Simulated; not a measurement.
# ScCuO2 (delafossite (3R) type): optics runs under varied settings

Does this optics input for ScCuO2 (delafossite (3R) type) end well? It is run as it stands.

Program: an electronic-structure code. Level of theory: plane waves, PAW; settings as the input shows. These are calculated values, not measurements.

## (1) Starting point

It takes space group R-3m (No. 166, trigonal). The conventional cell has a = 3.216 Å, b = 3.216 Å, c = 17.031 Å, α = 90.00°, β = 90.00°, γ = 120.00°. Cu (site symmetry -3m) has 2 O at 1.82 Å in its first shell of neighbours. Around Sc (site symmetry -3m) lie 6 O at 2.12 Å. O (site symmetry 3m) has 1 Cu at 1.82 Å and 3 Sc at 2.12 Å in its first shell of neighbours.

Structure file:

```
Cu Sc O
1.0
     1.60793    0.92834    5.67687
    -1.60793    0.92834    5.67687
     0.00000   -1.85668    5.67687
Cu Sc O
1 1 2
Direct
  0.00000 0.00000 0.00000
  0.50000 0.50000 0.50000
  0.10696 0.10696 0.10696
  0.89304 0.89304 0.89304
```

Cell and atoms come from an earlier r2SCAN relaxation. No spin polarisation is used; should the compound be magnetic, its bands and low-energy spectrum would differ.


## (2) Try 1

input.yaml reads:

```yaml
crystal:
  lattice:
    - [1.6079294817, 0.9283385191, 5.676870175]
    - [-1.6079294817, 0.9283385191, 5.676870175]
    - [0.0, -1.8566770382, 5.676870175]
  atoms:
    - { symbol: Cu, position: [0.0, 0.0, 0.0] }
    - { symbol: Sc, position: [0.5, 0.5, 0.5] }
    - { symbol: O, position: [0.1069597852, 0.1069597852, 0.1069597852] }
    - { symbol: O, position: [0.8930402148, 0.8930402148, 0.8930402148] }
kpoints:
  mp_grid: { grid: [6, 6, 6] }
hamiltonian:
  xc: lda
scf:
  occupations: { method: fixed }
output:
  optics:
    e_range: [0, 20]
    de: 0.2
    sigma: 0.4
    scissors: 0.6
    scheme: gaussian
    bands: { spectra_wanted_up_to: 20 }
    eta: 0.1
```

Run with:

```console
dft run input.yaml --threads 4 --pin off --max-ram 3686MiB --backend cpu --events-out ev --progress --plain --runs-dir out
```

Standard output:

```text
Error: YAML parse error: error: line 25 column 5: unknown field `eta`, expected one of e_range, de, sigma, scheme, scissors, drude_damping, nscf_kmesh, kdotp_interpolation, bands, direct_gap_floor, off_mesh_gap_check, smearing_carriers
  --> <input>:25:5
   |
23 |     scheme: gaussian
24 |     bands: { spectra_wanted_up_to: 20 }
25 |     eta: 0.1
   |     ^ unknown field `eta`, expected one of e_range, de, sigma, scheme, scissors, drude_damping, nscf_kmesh, kdotp_interpolation, bands, direct_gap_floor, off_mesh_gap_check, smearing_carriers
26 | checkpoint: { write: ck, compress: false, write_wavefunctions: false,…
   |
```

It took 0.02 s on 4 threads of Arm Neoverse V2, shared host; peak memory 0.022 GiB.

What is wrong: Refused before any calculation. Optics has no key eta. Cure: remove it; the width is sigma.

## (3) Summary

| try | settings | ended | fault | time |
| --- | --- | --- | --- | --- |
| 1 | LDA, 6×6×6, gaussian width 0.4 eV, scissors 0.6 eV | refused | optics has no key eta | 0.02 s |

**Reading.** 1 refused. No run passed without a fault or warning, so no result is quoted.
